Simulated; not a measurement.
A first try at an atomisation energy of ClH₂InO, SMILES [OH][InH][Cl], using the program's Python interface.

`tae_clh2ino.py`:
```python
from collections import Counter

import dft as az
from ase import Atoms


def energy_of(molecule, charge=0, unpaired=0):
    calc = molecule.calculation().basis(gaussian="def2-SVP").correlation("CCSD(T)")
    if charge:
        calc = calc.charge(charge)
    if unpaired:
        calc = calc.spin("collinear", total=unpaired)
    return calc.run(cores=2, threads=1).report["free_energy_ev"]

atoms = Atoms(["O", "In", "Cl", "H", "H"], positions=[
    (-1.30402, 0.16541, -0.55154),
    (0.50782, 0.3324, 0.10939),
    (1.29181, -1.65134, 0.94632),
    (-1.68698, -0.70857, -0.46792),
    (1.19136, 1.8621, -0.03625),
])
molecule = az.Crystal.molecule_from_ase(atoms)

unpaired = {"O": 2, "In": 1, "Cl": 1, "H": 1}
counts = Counter(site.symbol for site in molecule.cartesian_sites)
atom_energy = {s: energy_of(az.Crystal.molecule().atom(s, (0, 0, 0)), 0, unpaired[s]) for s in counts}
whole = energy_of(molecule, 0, 0)
for s, e in atom_energy.items():
    print(f"{s:2s} x{counts[s]}  {e:14.5f} eV")
print(f"ClH2InO: {whole:.5f} eV")
split = sum(counts[s] * e for s, e in atom_energy.items()) - whole
print(f"atomisation energy (no zero-point term): {96.485332 * split:.1f} kJ/mol, {split / sum(counts.values()):.3f} eV an atom")
```

```console
$ python tae_clh2ino.py
Traceback (most recent call last):
  File "tae_clh2ino.py", line 26, in <module>
    atom_energy = {s: energy_of(az.Crystal.molecule().atom(s, (0, 0, 0)), 0, unpaired[s]) for s in counts}
                      ~~~~~~~~~^^^^^^^^^^^^^^^^^^^^^^^^^^^^^^^^^^^^^^^^^^^^^^^^^^^^^^^^^^
  File "tae_clh2ino.py", line 13, in energy_of
    return calc.run(cores=2, threads=1).report["free_energy_ev"]
           ~~~~~~~~^^^^^^^^^^^^^^^^^^^^
TypeError: Calculation.run() got an unexpected keyword argument 'cores'
```

Why does it end like this?

The fault: run() has no such keyword. The change:

Script `tae_clh2ino.py`:
```python
from collections import Counter

import dft as az
from ase import Atoms


def energy_of(molecule, charge=0, unpaired=0):
    calc = molecule.calculation().basis(gaussian="def2-SVP").correlation("CCSD(T)")
    if charge:
        calc = calc.charge(charge)
    if unpaired:
        calc = calc.spin("collinear", total=unpaired)
    return calc.run(threads=1).report["free_energy_ev"]

atoms = Atoms(["O", "In", "Cl", "H", "H"], positions=[
    (-1.30402, 0.16541, -0.55154),
    (0.50782, 0.3324, 0.10939),
    (1.29181, -1.65134, 0.94632),
    (-1.68698, -0.70857, -0.46792),
    (1.19136, 1.8621, -0.03625),
])
molecule = az.Crystal.molecule_from_ase(atoms)

unpaired = {"O": 2, "In": 1, "Cl": 1, "H": 1}
counts = Counter(site.symbol for site in molecule.cartesian_sites)
atom_energy = {s: energy_of(az.Crystal.molecule().atom(s, (0, 0, 0)), 0, unpaired[s]) for s in counts}
whole = energy_of(molecule, 0, 0)
for s, e in atom_energy.items():
    print(f"{s:2s} x{counts[s]}  {e:14.5f} eV")
print(f"ClH2InO: {whole:.5f} eV")
split = sum(counts[s] * e for s, e in atom_energy.items()) - whole
print(f"atomisation energy (no zero-point term): {96.485332 * split:.1f} kJ/mol, {split / sum(counts.values()):.3f} eV an atom")
```

The mended script runs so:

```console
$ python tae_clh2ino.py
O  x1     -2036.43128 eV
In x1     -5150.36791 eV
Cl x1    -12502.16241 eV
H  x2       -13.58606 eV
ClH2InO: -19728.87973 eV
atomisation energy (no zero-point term): 1229.8 kJ/mol, 2.549 eV an atom
```

Reading the output:
- Total energies depend on the basis set; only differences at equal settings carry meaning.
- The geometry is a force-field or estimated start, not a minimum of this method, and the basis set is short of its limit. All parts are taken at fixed geometry, without zero-point energy.
- def2 sets replace the cores of elements past krypton by effective core potentials.
- In double-zeta sets correlated atomisation energies come out some 10 to 15 % low.
- The spin-orbit lowering of heavy atoms is left out.
- Run time: 4.5 s on 1 thread of Arm Neoverse V1 (shared host), peak memory 0.25 GiB.
